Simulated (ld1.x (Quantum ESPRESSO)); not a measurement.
# Zirconium: generating and testing a PAW potential

Aim: build the potential from the settings below, then test how well it stands in for the atom: other configurations, scattering, ghost states and the plane-wave cutoff that it needs.

Program: ld1.x (Quantum ESPRESSO) 7.5. Reference atom: PBE, scalar-relativistic, spherical and spin-unpolarised. All values are calculated.

### 1 Settings

Typed settings, in words:

- element: zirconium (Zr, Z = 40)
- type: PAW
- frozen core: [Ar] 3d10
- valence charge: 12
- reference configuration: 4s2 4p6 4d2 5s2 5p0
- partial waves: 4s (bound): rcut 1.65, rcutus 2.25 bohr; 5s (bound): rcut 1.65, rcutus 2.25 bohr; 4p (bound): rcut 2.10, rcutus 2.80 bohr; 5p (bound, empty): rcut 2.10, rcutus 2.80 bohr; 4d (bound): rcut 1.20, rcutus 1.65 bohr; 4d channel at 2.05 Ry: rcut 1.20, rcutus 1.65 bohr
- local potential: all-electron potential smoothed inside 2.45 bohr (lloc = -1)
- core correction: Bessel-smoothed model core inside 1.60 bohr
- augmentation charge: BESSEL, radius 1.05 bohr

### 2 Generation

Zr.in reads:

```
 &input
   title='Zr', zed=40., rel=1, dft='PBE', iswitch=3,
   config='[Kr] 4d2 5s2 5p0',
   nld=3, rlderiv=3.05, eminld=-6.0, emaxld=5.0, deld=0.02
 /
 &inputp
   pseudotype=3, lpaw=.true., tm=.true., lloc=-1, rcloc=2.45,
   nlcc=.true., new_core_ps=.true., rcore=1.60,
   which_augfun='BESSEL', rmatch_augfun=1.05,
   file_pseudopw='Zr.UPF', file_wfcaegen='ae.wfc', file_wfcncgen='nc.wfc', file_beta='beta', file_chi='chi', file_wfcusgen='us.wfc'
 /
6
4S  1  0   2.00   0.00  1.65  2.25  0.0
5S  2  0   2.00   0.00  1.65  2.25  0.0
4P  2  1   6.00   0.00  2.10  2.80  0.0
5P  3  1   0.00   0.00  2.10  2.80  0.0
4D  3  2   2.00   0.00  1.20  1.65  0.0
4D  3  2   0.00   2.05  1.20  1.65  0.0
 &test
   configts(1)='4s2 4p6 4d2 5s2 5p0'
 /
```

On the command line:

```sh
$ ld1.x < Zr.in > Zr.out
```

The output, Zr.out (without the banner and most projector matrices):

```text
     Program LD1 v.7.5
     --------------------------- All-electron run ----------------------------

     Zr
     scalar relativistic calculation

     atomic number is 40.00
     dft =PBE   lsd =0 sic =0 latt =0  beta=0.20 tr2=1.0E-14
     Exchange-correlation= PBE
                           (   1   4   3   4   0   0   0)
     mesh =1225 r(mesh) = 100.59681 a.u. xmin = -7.00 dx = 0.01250
     1 Ry =  13.60569312 eV, c = 137.03599908

     n l     nl                  e(Ry)          e(Ha)          e(eV)
     1 0     1S 1( 2.00)     -1310.1237      -655.0619    -17825.1411
     2 0     2S 1( 2.00)      -181.5303       -90.7651     -2469.8452
     2 1     2P 1( 6.00)      -161.8775       -80.9388     -2202.4559
     3 0     3S 1( 2.00)       -29.7501       -14.8750      -404.7707
     3 1     3P 1( 6.00)       -23.3474       -11.6737      -317.6579
     4 0     4S 1( 2.00)        -4.0060        -2.0030       -54.5045
     4 1     4P 1( 6.00)        -2.3859        -1.1929       -32.4614
     3 2     3D 1(10.00)       -12.8408        -6.4204      -174.7080
     4 2     4D 1( 2.00)        -0.2645        -0.1323        -3.5989
     5 0     5S 1( 2.00)        -0.3263        -0.1631        -4.4392
     5 1     5P 1( 0.00)        -0.1080        -0.0540        -1.4693

     final scf error:  3.8E-15 reached in  25 iterations

     Etot =   -7197.066779 Ry,   -3598.533389 Ha,  -97921.081979 eV

     Ekin =    7400.180090 Ry,    3700.090045 Ha,  100684.579354 eV
     Encl =  -17329.433663 Ry,   -8664.716831 Ha, -235778.956414 eV
     Eh   =    2959.970718 Ry,    1479.985359 Ha,   40272.453242 eV
     Exc  =    -227.783923 Ry,    -113.891962 Ha,   -3099.158161 eV

     normalization and overlap integrals

     s(1S/1S) =  1.000000  <r> =   0.0371  <r2> =    0.0019  r(max) =   0.0241
     s(2S/2S) =  1.000000  <r> =   0.1626  <r2> =    0.0312  r(max) =   0.1368
     s(2P/2P) =  1.000000  <r> =   0.1417  <r2> =    0.0245  r(max) =   0.1093
     s(3S/3S) =  1.000000  <r> =   0.4585  <r2> =    0.2410  r(max) =   0.4060
     s(3P/3P) =  1.000000  <r> =   0.4621  <r2> =    0.2489  r(max) =   0.4010
     s(4S/4S) =  1.000000  <r> =   1.2129  <r2> =    1.6687  r(max) =   1.0764
     s(4P/4P) =  1.000000  <r> =   1.3687  <r2> =    2.1516  r(max) =   1.1748
     s(3D/3D) =  1.000000  <r> =   0.4525  <r2> =    0.2477  r(max) =   0.3495
     s(4D/4D) =  1.000000  <r> =   2.2977  <r2> =    6.6283  r(max) =   1.5859
     s(5S/5S) =  1.000000  <r> =   3.7281  <r2> =   15.8828  r(max) =   3.1538
     s(5P/5P) =  1.000000  <r> =   5.1644  <r2> =   31.0604  r(max) =   4.1521

     ------------------------ End of All-electron run ------------------------

     --------------------- Generating PAW atomic setup --------------------

      Generating local potential from pseudized AE potential:
      Matching radius rcloc =   2.4500

      Local pseudo, rcloc= 2.426 Estimated cut-off energy=     4.21 Ry

      Computing core charge for nlcc:

       r > 1.61 : true rho core
      Core charge pseudized with two Bessel functions
      Integrated core pseudo-charge :   0.42
      Wfc-us  4S rcutus= 2.250  Estimated cut-off energy=    11.20 Ry
      Wfc-us  5S rcutus= 2.250  Estimated cut-off energy=    22.95 Ry
      Wfc-us  4P rcutus= 2.818  Estimated cut-off energy=    11.17 Ry
      Wfc-us  5P rcutus= 2.818  Estimated cut-off energy=    21.03 Ry
      Wfc-us  4D rcutus= 1.667  Estimated cut-off energy=    40.04 Ry
      Wfc-us  4D rcutus= 1.667  Estimated cut-off energy=    47.20 Ry

     Required augmentation: BESSEL   radius:    1.050000
     Suggested rho cutoff for augmentation:  87.86 Ry

     Estimated PAW energy = -306.677776 Ryd

     The PAW screened D coefficients
     0.05570     1.47012     0.00000     0.00000     0.00000     0.00000
     1.47012     0.74566     0.00000     0.00000     0.00000     0.00000
     0.00000     0.00000    -1.86131     0.29357     0.00000     0.00000
     0.00000     0.00000     0.29357    -0.13859     0.00000     0.00000
     0.00000     0.00000     0.00000     0.00000    -0.60099    -0.59158
     0.00000     0.00000     0.00000     0.00000    -0.59158    -0.58490

     The PAW descreened D coefficients (US)
     1.01280    -1.41405     0.00000     0.00000     0.00000     0.00000
    -1.41405    -1.85929     0.00000     0.00000     0.00000     0.00000
     0.00000     0.00000     6.43822    -2.20642     0.00000     0.00000
     0.00000     0.00000    -2.20642    -4.63664     0.00000     0.00000
     0.00000     0.00000     0.00000     0.00000    -0.30894    -0.23713
     0.00000     0.00000     0.00000     0.00000    -0.23713    -0.15582

     ------------------- End of pseudopotential generation -------------------

     [... the all-electron block is printed once more ...]


     Computing logarithmic derivative in   3.05687
     Computing logarithmic derivative in   3.05687
     Computing the partial wave expansion
     R is outside the sphere for l=    0 j= 0.00
     R is outside the sphere for l=    0 j= 0.00
     R is outside the sphere for l=    1 j= 0.00
     R is outside the sphere for l=    1 j= 0.00
     R is outside the sphere for l=    2 j= 0.00
     R is outside the sphere for l=    2 j= 0.00

     ---------------------- Testing the pseudopotential ----------------------

     Zr
     scalar relativistic calculation

     atomic number is 40.00   valence charge is 12.00
     dft = SLA  PW   PBX  PBC   lsd =0 sic =0 latt =0  beta=0.20 tr2=1.0E-14
     mesh =1225 r(mesh) = 100.59681 xmin = -7.00 dx = 0.01250

     n l     nl             e AE (Ry)        e PS (Ry)    De AE-PS (Ry)
     1 0     4S   1( 2.00)       -4.00601       -4.00598       -0.00003
     2 1     4P   1( 6.00)       -2.38587       -2.38583       -0.00004
     3 2     4D   1( 2.00)       -0.26451       -0.26450       -0.00001
     2 0     5S   1( 2.00)       -0.32628       -0.32628       -0.00000
     3 1     5P   1( 0.00)       -0.10799       -0.10799        0.00000

     eps = 6.6E-15  iter =  6

     Etot =   -7197.066779 Ry,   -3598.533389 Ha,  -97921.081979 eV
     Etotps =  -306.677750 Ry,    -153.338875 Ha,   -4172.563357 eV

     Ekin =     136.689169 Ry,      68.344584 Ha,    1859.750886 eV
     Encl =    -289.450894 Ry,    -144.725447 Ha,   -3938.180041 eV
     Ehrt =      73.868021 Ry,      36.934010 Ha,    1005.025621 eV
     Ecxc =    -227.784046 Ry,    -113.892023 Ha,   -3099.159823 eV
     (Ecc =      -0.299381 Ry,      -0.149690 Ha,      -4.073279 eV)

     ---------------------- End of pseudopotential test ----------------------
```

Run time: 1.5 s. Hardware: 1 thread of Neoverse-V1, shared host. This counts the later configuration tests of the new file too.

Partial waves on a coarse radial grid (AE all-electron, PS pseudo):

| r (bohr) | 5p AE | 5p PS |
| --- | --- | --- |
| 0.140 | 0.0349 | 0.0297 |
| 0.280 | -0.1025 | 0.1137 |
| 0.420 | -0.0896 | 0.2382 |
| 0.560 | 0.0061 | 0.3827 |
| 0.700 | 0.1030 | 0.5238 |
| 0.840 | 0.1681 | 0.6389 |
| 0.980 | 0.1957 | 0.7101 |
| 1.120 | 0.1911 | 0.7270 |
| 1.260 | 0.1626 | 0.6875 |
| 1.400 | 0.1183 | 0.5984 |
| 1.540 | 0.0651 | 0.4723 |
| 1.680 | 0.0080 | 0.3261 |
| 1.820 | -0.0496 | 0.1767 |
| 1.960 | -0.1054 | 0.0388 |
| 2.100 | -0.1581 | -0.0781 |
| 2.240 | -0.2068 | -0.1701 |
| 2.380 | -0.2512 | -0.2385 |
| 2.520 | -0.2912 | -0.2886 |
| 2.660 | -0.3267 | -0.3266 |
| 2.800 | -0.3580 | -0.3580 |
| 2.940 | -0.3852 | -0.3852 |
| 3.080 | -0.4085 | -0.4085 |
| 3.220 | -0.4280 | -0.4280 |
| 3.360 | -0.4440 | -0.4440 |
| 3.500 | -0.4567 | -0.4567 |
| 3.640 | -0.4664 | -0.4664 |

### 3 Testing the new file in other configurations

Zr.test.in reads:

```
 &input
   title='Zr', zed=40., rel=1, dft='PBE', iswitch=2,
   config='[Kr] 4d2 5s2 5p0'
 /
 &test
   file_pseudo='Zr.UPF', nconf=8,
   configts(1)='4s2 4p6 4d2 5s2 5p0',
   configts(2)='4s2 4p6 4d2 5s1 5p0',
   configts(3)='4s2 4p6 4d2 5s0 5p0',
   configts(4)='4s2 4p6 4d1 5s0 5p0',
   configts(5)='4s2 4p6 4d0 5s0 5p0',
   configts(6)='4s2 4p6 4d3 5s0 5p0',
   configts(7)='4s2 4p6 4d2 5s0 5p2',
   configts(8)='4s2 4p6 4d3 5s1 5p0'
 /
```

On the command line:

```sh
$ ld1.x < Zr.test.in > Zr.test.out
```

Zr.test.out, the pseudopotential blocks:

```text
     ---------------------- Testing the pseudopotential ----------------------

     Zr
     scalar relativistic calculation

     atomic number is 40.00   valence charge is 12.00
     dft =SLA  PW   PBX  PBC   lsd =0 sic =0 latt =0  beta=0.20 tr2=1.0E-14
     mesh =1225 r(mesh) = 100.59681 xmin = -7.00 dx = 0.01250

     n l     nl             e AE (Ry)        e PS (Ry)    De AE-PS (Ry)
     1 0     4S   1( 2.00)       -4.00601       -4.00598       -0.00003
     2 1     4P   1( 6.00)       -2.38587       -2.38583       -0.00004
     3 2     4D   1( 2.00)       -0.26451       -0.26450       -0.00001
     2 0     5S   1( 2.00)       -0.32628       -0.32628       -0.00000
     3 1     5P   1( 0.00)       -0.10799       -0.10799        0.00000

     eps = 6.6E-15  iter =  6

     Etot =   -7197.066779 Ry,   -3598.533389 Ha,  -97921.081979 eV
     Etotps =  -306.677750 Ry,    -153.338875 Ha,   -4172.563357 eV

     Ekin =     136.689169 Ry,      68.344584 Ha,    1859.750886 eV
     Encl =    -289.450894 Ry,    -144.725447 Ha,   -3938.180041 eV
     Ehrt =      73.868021 Ry,      36.934010 Ha,    1005.025621 eV
     Ecxc =    -227.784046 Ry,    -113.892023 Ha,   -3099.159823 eV
     (Ecc =      -0.299381 Ry,      -0.149690 Ha,      -4.073279 eV)

     ---------------------- End of pseudopotential test ----------------------

     ---------------------- Testing the pseudopotential ----------------------

     Zr
     [...]
     n l     nl             e AE (Ry)        e PS (Ry)    De AE-PS (Ry)
     1 0     4S   1( 2.00)       -4.49658       -4.49652       -0.00006
     2 1     4P   1( 6.00)       -2.87681       -2.87901        0.00220
     3 2     4D   1( 2.00)       -0.73368       -0.73337       -0.00031
     2 0     5S   1( 1.00)       -0.73090       -0.73032       -0.00057
     3 1     5P   1( 0.00)       -0.46021       -0.45833       -0.00189

     eps = 7.9E-15  iter = 18

     Etot =   -7196.542213 Ry,   -3598.271106 Ha,  -97913.944892 eV
     Etotps =  -306.153315 Ry,    -153.076657 Ha,   -4165.428050 eV
     dEtot_ae =       0.524566 Ry
     dEtot_ps =       0.524435 Ry,   Delta E=       0.000131 Ry

     [...]
     ---------------------- End of pseudopotential test ----------------------

     ---------------------- Testing the pseudopotential ----------------------

     Zr
     [...]
     n l     nl             e AE (Ry)        e PS (Ry)    De AE-PS (Ry)
     1 0     4S   1( 2.00)       -5.07046       -5.07007       -0.00040
     2 1     4P   1( 6.00)       -3.44852       -3.45443        0.00591  !
     3 2     4D   1( 2.00)       -1.27152       -1.26994       -0.00158
     2 0     5S   1( 0.00)       -1.17881       -1.17625       -0.00256
     3 1     5P   1( 0.00)       -0.85757       -0.85230       -0.00527  !

     eps = 1.8E-15  iter = 13

     Etot =   -7195.591120 Ry,   -3597.795560 Ha,  -97901.004620 eV
     Etotps =  -305.203530 Ry,    -152.601765 Ha,   -4152.505574 eV
     dEtot_ae =       1.475659 Ry
     dEtot_ps =       1.474220 Ry,   Delta E=       0.001439 Ry

     [...]
     ---------------------- End of pseudopotential test ----------------------
```

5 tests gave no usable energy difference (4s2 4p6 4d1 5s0 5p0; 4s2 4p6 4d0 5s0 5p0; 4s2 4p6 4d3 5s0 5p0; 4s2 4p6 4d2 5s0 5p2; others); the test run stopped with "negative rho".

Energies count from the reference configuration 4s2 4p6 4d2 5s2 5p0; the error is all-electron less pseudo.

```csv
valence configuration,charge,ΔE all-electron (eV),error AE − PS (meV)
4s2 4p6 4d2 5s1 5p0,+1,7.137,+1.8
4s2 4p6 4d2 5s0 5p0,+2,20.077,+20
```

### 4 Logarithmic derivatives

Taken from the files of the generation run. The phase is arctan(r·u′/u) with u = r·R, unwrapped, with energies in Ry. A pole is an energy at which the radial function vanishes at the test radius. The pseudo phase is shifted by a multiple of π to meet the all-electron one at the reference energy. Levels narrower than the energy grid can be missing from the poles. Left out: s, p, where the overlap operator is not positive , so their phases aren't trusted. The last column is the largest difference on the grid between −1 and +1 Ry.

| channel | radius (bohr) | reference (Ry) | poles AE | poles PS | window around the reference with phases within 0.05 rad (Ry) | largest difference near zero (rad) |
| --- | --- | --- | --- | --- | --- | --- |
| d | 3.06 | -0.26 | 0.12, 4.45 | 0.12, 4.46 | the whole range | 0.000 |

Phases (rad) along the scan:

| E (Ry) | d AE | d PS |
| --- | --- | --- |
| -6.00 | 1.436 | 1.436 |
| -5.48 | 1.429 | 1.429 |
| -4.96 | 1.422 | 1.422 |
| -4.44 | 1.413 | 1.413 |
| -3.92 | 1.402 | 1.403 |
| -3.40 | 1.389 | 1.389 |
| -2.88 | 1.372 | 1.372 |
| -2.36 | 1.349 | 1.349 |
| -1.84 | 1.313 | 1.313 |
| -1.32 | 1.249 | 1.249 |
| -0.80 | 1.069 | 1.069 |
| -0.28 | -0.830 | -0.830 |
| 0.24 | -1.633 | -1.633 |
| 0.76 | -1.809 | -1.809 |
| 1.28 | -2.025 | -2.024 |
| 1.80 | -2.708 | -2.708 |
| 2.32 | -4.057 | -4.057 |
| 2.84 | -4.449 | -4.449 |
| 3.36 | -4.585 | -4.585 |
| 3.88 | -4.658 | -4.658 |
| 4.40 | -4.708 | -4.708 |
| 4.92 | -4.750 | -4.750 |

### 5 Cutoff and ghost test in a Bessel basis

This step uses the generator's waves and projectors in a separate script. Basis: spherical Bessel functions vanishing at 20 bohr, q² up to the cutoff; potential fixed at the reference.

No cutoffs are read. The overlap operator is not positive in s, p (lowest eigenvalue -0.531), so the test is not defined there. The ghost test is not conclusive.

### 6 Summary of results

| quantity | value |
| --- | --- |
| cutoffs | not determined |
| bound ghosts | not determined |
| largest test error (AE − PS) | +20 meV, for 4s2 4p6 4d2 5s0 5p0 (5 tests unsolved) |
| largest phase difference near zero energy, channels read | 0.000 rad |
| lowest eigenvalue of the overlap (Bessel basis) | -0.531 (p) |

The overlap operator is not positive definite in s, p, so a plane-wave run would break down once the basis is large enough. The worst unpolarised test, 4s2 4p6 4d2 5s0 5p0, is off by 20 meV on 20.1 eV; by total energies transferability rates as good where solved. The test run broke off, so later configurations gave nothing; the verdict rests on few tests. No cutoffs are read. Ghosts could not be judged. Near zero energy the phases of the channels with partial waves that could be evaluated agree within 0.001 rad.
